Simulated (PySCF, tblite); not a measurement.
# B₂H₁₁N₂Si₂−: geometry, infrared bands and NMR shifts

Aim: predict the infrared bands and NMR shifts of B₂H₁₁N₂Si₂− (`BN[BH2-]N([SiH3])[SiH3]`).

The runs use tblite 0.8.0 and PySCF 2.14.0, with density-fitted response routines of our own; the level of theory stands in each step. All values are computed, except where a source is named. Atoms count from 0, in the outputs and in this text.

### Step 1. The molecule as given

17 atoms, charge -1, multiplicity 1; geometry from: force field or distance geometry start.

Bonds of the start (Å): B0–N1 1.54, N1–B2 1.53, B2–N3 1.56, N3–Si4 1.80, N3–Si5 1.79, B0–H6 1.17, B0–H7 1.18, N1–H8 1.06, B2–H9 1.20, B2–H10 1.19, Si4–H11 1.47, Si4–H12 1.47, Si4–H13 1.46, Si5–H14 1.46, Si5–H15 1.47, Si5–H16 1.48.

### Step 2. Optimising the geometry with GFN2-xTB

What the job is given:

```
{"job": {"kind": "relax", "xc": "GFN2-xTB", "basis": "xTB"}, "charge": -1, "multiplicity": 1}
B      3.035100    -0.079900    -0.099800
N      1.710200     0.490000     0.430700
B      0.564500    -0.467100     0.078700
N     -0.784100     0.147300     0.551800
Si    -2.091900    -1.076300     0.352200
Si    -1.221800     1.563700    -0.452600
H      3.426700    -1.124800     0.265100
H      3.678100     0.565600    -0.850300
H      1.801700     0.501400     1.483400
H      0.522800    -0.650900    -1.103900
H      0.731100    -1.520800     0.610400
H     -1.803500    -2.266200     1.162600
H     -2.191700    -1.467600    -1.059800
H     -3.369900    -0.504900     0.779500
H     -1.328700     1.178200    -1.861400
H     -2.504500     2.120400     0.014600
H     -0.181000     2.604000    -0.311300
```

Started as:

```
OMP_NUM_THREADS=1 python probes_run.py task.json out
```

One launch serves the whole session: the jobs run in the order shown.

Log:

```text
step      E/eV     max force
  0    -479.96272    3.217
  1    -480.37545    1.288
  2    -480.44879    0.605
  3    -480.46537    0.329
  4    -480.50317    0.493
  5    -480.53584    0.740
  6    -480.58482    0.723
  7    -480.64914    0.751
  8    -480.71325    0.877
  9    -480.78443    0.750
 10    -480.87081    0.832
 11    -480.94090    0.849
 12    -481.03341    0.767
 13    -481.13565    0.683
 14    -481.20889    0.561
 15    -481.27676    0.577
 16    -481.34597    0.824
 17    -481.37932    0.819
 18    -481.45185    0.541
 19    -481.49626    0.497
 20    -481.53562    0.528
 21    -481.59883    0.732
 22    -481.66897    0.688
 23    -481.73363    0.592
 24    -481.77865    0.611
 25    -481.81661    0.855
 26    -481.84648    0.711
 27    -481.88585    0.537
 28    -481.91400    0.311
 29    -481.92370    0.246
 30    -481.93732    0.270
 31    -481.94942    0.248
 32    -481.95990    0.203
 33    -481.96680    0.171
 34    -481.97178    0.135
 35    -481.97573    0.137
 36    -481.97983    0.157
 37    -481.98480    0.164
 38    -481.99107    0.184
 39    -481.99807    0.194
 40    -482.00486    0.180
 41    -482.01072    0.171
 42    -482.01578    0.166
 43    -482.02041    0.174
 44    -482.02484    0.144
 45    -482.02804    0.130
 46    -482.03092    0.150
 47    -482.03446    0.163
 48    -482.03775    0.126
 49    -482.04018    0.098
 50    -482.04177    0.075
 51    -482.04299    0.069
 52    -482.04424    0.079
 53    -482.04563    0.102
 54    -482.04708    0.101
 55    -482.04833    0.079
 56    -482.04911    0.059
 57    -482.04951    0.052
 58    -482.04980    0.040
 59    -482.05013    0.043
 60    -482.05049    0.056
 61    -482.05082    0.043
 62    -482.05106    0.037
 63    -482.05127    0.032
 64    -482.05154    0.058
 65    -482.05188    0.071
 66    -482.05223    0.057
 67    -482.05250    0.036
 68    -482.05271    0.037
 69    -482.05294    0.038
 70    -482.05321    0.052
 71    -482.05347    0.047
 72    -482.05364    0.028
 73    -482.05375    0.032
 74    -482.05390    0.039
 75    -482.05414    0.063
 76    -482.05451    0.071
 77    -482.05492    0.052
 78    -482.05528    0.038
 79    -482.05564    0.043
 80    -482.05615    0.075
 81    -482.05694    0.094
 82    -482.05791    0.099
 83    -482.05873    0.065
 84    -482.05927    0.044
 85    -482.05976    0.054
 86    -482.06049    0.083
 87    -482.06162    0.120
 88    -482.06062    0.251
 89    -482.06345    0.088
 90    -482.06417    0.111
 91    -482.06526    0.091
 92    -482.06570    0.076
 93    -482.06657    0.049
 94    -482.06691    0.043
 95    -482.06722    0.028
 96    -482.06739    0.030
 97    -482.06760    0.036
 98    -482.06778    0.048
 99    -482.06799    0.043
100    -482.06824    0.034
101    -482.06849    0.032
102    -482.06872    0.038
103    -482.06887    0.031
104    -482.06898    0.020
105    -482.06905    0.021
106    -482.06913    0.023
107    -482.06923    0.020
108    -482.06933    0.018
109    -482.06941    0.016
110    -482.06945    0.014
111    -482.06949    0.018
112    -482.06953    0.016
113    -482.06959    0.020
114    -482.06968    0.033
115    -482.06980    0.040
116    -482.06993    0.033
117    -482.07003    0.025
118    -482.07010    0.017
119    -482.07017    0.030
120    -482.07027    0.041
121    -482.07042    0.048
122    -482.07067    0.047
123    -482.07101    0.041
124    -482.07136    0.036
125    -482.07161    0.036
126    -482.07182    0.038
127    -482.07210    0.047
128    -482.07263    0.064
129    -482.07351    0.089
130    -482.07465    0.095
131    -482.07494    0.123
132    -482.07663    0.042
133    -482.07716    0.054
134    -482.07770    0.094
135    -482.07826    0.059
136    -482.07897    0.036
137    -482.07900    0.079
138    -482.07927    0.025
139    -482.07937    0.022
140    -482.07956    0.025
141    -482.07962    0.020
142    -482.07970    0.020
143    -482.07977    0.016
144    -482.07985    0.016
145    -482.07992    0.018
146    -482.07997    0.013
147    -482.08001    0.011
148    -482.08005    0.016
149    -482.08009    0.023
150    -482.08015    0.026
151    -482.08022    0.022
152    -482.08028    0.016
153    -482.08033    0.016
154    -482.08037    0.015
155    -482.08041    0.014
156    -482.08045    0.012
157    -482.08050    0.017
158    -482.08055    0.022
159    -482.08062    0.023
160    -482.08071    0.026
161    -482.08080    0.022
162    -482.08087    0.022
163    -482.08093    0.017
164    -482.08098    0.015
165    -482.08104    0.016
166    -482.08108    0.013
167    -482.08111    0.012
168    -482.08114    0.014
169    -482.08118    0.021
170    -482.08127    0.027
171    -482.08141    0.035
172    -482.08163    0.043
173    -482.08193    0.046
174    -482.08229    0.046
175    -482.08264    0.045
176    -482.08295    0.048
177    -482.08320    0.043
178    -482.08332    0.050
179    -482.08359    0.049
180    -482.08379    0.035
181    -482.08412    0.033
182    -482.08425    0.038
183    -482.08445    0.031
184    -482.08458    0.018
185    -482.08469    0.015
186    -482.08473    0.012
187    -482.08476    0.011
188    -482.08478    0.009
```

Relaxation path: (not every step is listed)

```tsv
step	energy from step 0 (eV)	largest force (eV/Å)
0	0.0000	3.2170
1	-0.4127	1.2885
2	-0.4861	0.6047
3	-0.5027	0.3288
4	-0.5405	0.4932
5	-0.5731	0.7401
6	-0.6221	0.7229
7	-0.6864	0.7510
8	-0.7505	0.8775
25	-1.8539	0.8547
42	-2.0531	0.1663
59	-2.0874	0.0429
76	-2.0918	0.0714
93	-2.1039	0.0488
110	-2.1067	0.0145
127	-2.1094	0.0467
144	-2.1171	0.0164
161	-2.1181	0.0222
178	-2.1206	0.0500
183	-2.1217	0.0307
184	-2.1219	0.0176
185	-2.1220	0.0151
186	-2.1220	0.0122
187	-2.1220	0.0107
188	-2.1221	0.0093
```

Close pairs (by a distance rule), those that changed most:

```tsv
bond	before (Å)	after (Å)	change (Å)
B0–N1	1.537	1.365	-0.172
N3–Si4	1.802	1.700	-0.102
N3–Si5	1.791	1.705	-0.086
N1–H8	1.057	1.012	-0.045
B2–N3	1.556	1.598	+0.042
B2–H10	1.192	1.218	+0.026
B0–H6	1.174	1.196	+0.022
Si4–H11	1.468	1.487	+0.019
```

The next job starts from the end point, and lists it.

### Step 3. Harmonic vibrations with GFN2-xTB

What the job is given:

```
{"job": {"kind": "ir", "xc": "GFN2-xTB", "basis": "xTB"}, "charge": -1, "multiplicity": 1}
B      2.678557     0.246548     0.310943
N      1.531266    -0.490645     0.362410
B      0.491731    -0.838570    -0.706419
N     -0.865684    -0.092899    -0.313647
Si    -1.926775    -0.943130     0.707359
Si    -0.889858     1.581109    -0.635045
H      3.314779     0.451798     1.302500
H      3.080030     0.668240    -0.718083
H      1.228117    -0.827306     1.266846
H      0.845384    -0.459677    -1.792461
H      0.280373    -2.037829    -0.691043
H     -1.414333    -1.257278     2.067889
H     -2.351220    -2.235207     0.131517
H     -3.161222    -0.158053     0.932597
H     -0.728126     1.869364    -2.073768
H     -2.216450     2.125554    -0.253381
H      0.096434     2.410011     0.091876
```

Log:

```text
mode    cm-1     km/mol
  1      32.9      0.99
  2      53.8      4.19
  3      70.0      4.32
  4      97.1      0.06
  5     135.8      1.43
  6     220.9      3.08
  7     234.1      3.43
  8     291.1      6.32
  9     344.3      3.57
 10     421.8      0.78
 11     558.2      1.69
 12     567.8     18.02
 13     577.4    128.48
 14     588.6     24.12
 15     589.2     34.01
 16     796.6      7.55
 17     800.5     39.93
 18     812.0    242.61
 19     815.7     66.60
 20     821.1    438.51
 21     823.8    498.62
 22     831.9    240.05
 23     839.6    139.10
 24     853.1    139.57
 25     866.5     87.63
 26     889.8    575.71
 27     929.7     32.32
 28    1004.6     85.86
 29    1108.2    306.89
 30    1152.1    400.98
 31    1176.5    115.85
 32    1244.4    173.56
 33    1268.9     29.76
 34    1472.2    272.13
 35    2001.3    426.21
 36    2029.1    326.24
 37    2070.6    593.91
 38    2079.3    793.84
 39    2110.8    287.88
 40    2122.1    153.45
 41    2177.3    620.43
 42    2320.8    356.43
 43    2367.7    423.51
 44    2507.2    311.88
 45    3401.3     43.94
```

Which atoms move in the most intense modes:

```tsv
cm⁻¹	km/mol	atoms
821	438.5	H14 26 %, H16 16 %, H8 15 %
824	498.6	H15 20 %, H16 18 %, H12 15 %, H14 15 %
890	575.7	N3 52 %, Si4 12 %, Si5 11 %
2001	426.2	H11 84 %
2071	593.9	H13 49 %, H16 28 %
2079	793.8	H16 43 %, H14 18 %, H13 18 %, H15 11 %
2177	620.4	H10 85 %
2368	423.5	H6 90 %
```

### Step 4. NMR shieldings: PBE0/pcSseg-1

Settings changed since step 3:

```diff
@@ -1,2 +1,2 @@
-{"job": {"kind": "ir", "xc": "GFN2-xTB", "basis": "xTB"}, "charge": -1, "multiplicity": 1}
+{"job": {"kind": "nmr", "xc": "PBE0", "basis": "pcSseg-1"}, "charge": -1, "multiplicity": 1}
 B      2.678557     0.246548     0.310943
```

With the program's defaults for keys left out, this is: GIAO PBE0/pcSseg-1 NMR shielding, non-relativistic, gas phase.

Log:

```text
coarse grid: 14368 points
cycle   1  E = -744.3130121779  dE =  1.920e-01  |g| = 6.526e-01  |ddm| = 3.525e+00
cycle   2  E = -744.0982545859  dE =  2.148e-01  |g| = 1.155e+00  |ddm| = 2.324e+00
cycle   3  E = -744.4279543002  dE = -3.297e-01  |g| = 1.167e-01  |ddm| = 1.583e+00
cycle   4  E = -744.4312198299  dE = -3.266e-03  |g| = 3.303e-02  |ddm| = 1.363e-01
cycle   5  E = -744.4315088153  dE = -2.890e-04  |g| = 9.464e-03  |ddm| = 4.377e-02
cycle   6  E = -744.4315247870  dE = -1.597e-05  |g| = 4.547e-03  |ddm| = 1.084e-02
cycle   7  E = -744.4315291857  dE = -4.399e-06  |g| = 5.899e-04  |ddm| = 3.472e-03
final grid: 127344 points
cycle   8  E = -744.4588294204  dE = -3.187e-05  |g| = 7.118e-03  |ddm| = 2.589e-02
cycle   9  E = -744.4588117649  dE =  1.766e-05  |g| = 1.139e-02  |ddm| = 1.829e-02
cycle  10  E = -744.4588415373  dE = -2.977e-05  |g| = 1.126e-03  |ddm| = 1.100e-02
cycle  11  E = -744.4588418797  dE = -3.425e-07  |g| = 1.715e-04  |ddm| = 1.211e-03
cycle  12  E = -744.4588418856  dE = -5.866e-09  |g| = 7.807e-05  |ddm| = 2.199e-04
cycle  13  E = -744.4588418868  dE = -1.157e-09  |g| = 2.799e-05  |ddm| = 8.170e-05
cycle  14  E = -744.4588418869  dE = -1.671e-10  |g| = 4.443e-06  |ddm| = 2.705e-05
converged SCF energy = -744.4588418869

GIAO shielding tensors (ppm)
atom      isotropic    diamagn.    paramagn.     s11        s22        s33       span
  0 B       69.686     194.751    -125.065     27.652     63.583    117.823     90.171
  1 N       79.352     321.201    -241.849    -78.165     86.264    229.957    308.122
  2 B      112.439     187.293     -74.854    101.471    113.588    122.256     20.785
  3 N      252.774     324.210     -71.436    190.174    282.643    285.506     95.332
  4 Si     416.549     879.493    -462.944    356.009    382.205    511.432    155.423
  5 Si     416.935     879.836    -462.902    356.809    383.838    510.156    153.347
  6 H       27.233      30.631      -3.398     25.131     27.111     29.457      4.326
  7 H       27.203      32.006      -4.803     24.924     27.355     29.332      4.408
  8 H       26.293      32.973      -6.680     22.158     27.031     29.689      7.530
  9 H       28.818      31.755      -2.937     26.027     28.318     32.110      6.083
 10 H       28.528      31.110      -2.583     25.440     28.985     31.158      5.718
 11 H       26.820      30.000      -3.180     22.885     25.030     32.543      9.658
 12 H       26.981      29.578      -2.596     23.581     24.916     32.447      8.866
 13 H       26.958      29.905      -2.947     23.577     25.467     31.830      8.252
 14 H       27.257      30.052      -2.795     23.945     24.895     32.932      8.987
 15 H       27.136      30.255      -3.119     23.750     25.836     31.823      8.073
 16 H       27.012      30.408      -3.396     23.550     25.540     31.946      8.396
```

Run time: 41 s. Hardware: 1 thread of Arm Neoverse N1, shared host; peak memory 0.78 GiB.

Shifts follow as δ = σ(reference) − σ, with reference shieldings (ppm) from runs at the same level and on the same kind of geometry: 1H TMS 31.72, 29Si TMS 349.2, 15N NH3 267.7, 11B BF3·OEt2 100.1. The references are single molecules in the gas phase, so shifts against H2O, NH3, PH3, H3PO4 or CFCl3 are not on the usual liquid scales and can be off by tens of ppm. Atoms listed in one row are averaged.

```tsv
atoms	environment	σ (ppm)	δ (ppm)
H8	hydrogen on a nitrogen bonded to 2 B	26.29	5.42
H11, H12, H13, H14, H15, H16	hydrogen on a silicon bonded to N	27.03	4.69
H6, H7	hydrogen on a boron bonded to N	27.22	4.50
H9, H10	hydrogen on a boron bonded to 2 N	28.67	3.04
B0	boron bonded to N, 2 H	69.7	30.4
B2	boron bonded to 2 N, 2 H	112.4	-12.4
N1	nitrogen bonded to 2 B, H	79.4	188.4
N3	nitrogen bonded to B, 2 Si	252.8	15.0
Si4, Si5	silicon bonded to N, 3 H	416.7	-67.6
```

The run also stored atomic charges by several schemes (e):

```tsv
atoms	Mulliken	IAO	Hirshfeld	ESP fit
B0	0.11	-0.11	0.02	0.04
N1	-0.50	-0.40	-0.23	-0.32
B2	0.27	-0.13	-0.02	-0.07
N3	-0.94	-0.85	-0.32	-0.33
Si4, Si5	0.63	0.74	0.29	0.42
```

Mayer bond orders: B0–N1 1.56, N1–B2 0.81, B2–N3 0.68, N3–Si4 1.09, N3–Si5 1.06.

### Step 5. Summary of results

```
                                                                quantity                       value
                               strongest single infrared mode (GFN2-xTB)       2079 cm⁻¹, 794 km/mol
                                            zero-point energy (GFN2-xTB)               69.3 kcal/mol
  1H shifts against TMS (PBE0/pcSseg-1, means over atoms taken as alike)  5.42, 4.69, 4.50, 3.04 ppm
                             11B shifts against BF3·OEt2 (PBE0/pcSseg-1)             30.4, -12.4 ppm
                                  15N shifts against NH3 (PBE0/pcSseg-1)             188.4, 15.0 ppm
29Si shifts against TMS (PBE0/pcSseg-1, means over atoms taken as alike)                   -67.6 ppm
```

The optimisation took 188 steps and gained 2.122 eV; among the close pairs (by a distance rule), B0–N1 changed most, from 1.537 to 1.365 Å. All 45 modes are real, so the xTB geometry is a minimum. The strongest single mode, at 2079 cm⁻¹, moves mainly H16, H14 and H13. GFN2-xTB is a fitted tight-binding method: band positions and strengths are rough. Its intensities can rank the bands wrongly. At PBE0/pcSseg-1: The largest span, 308 ppm, is at N1, where the paramagnetic term is -242 ppm.
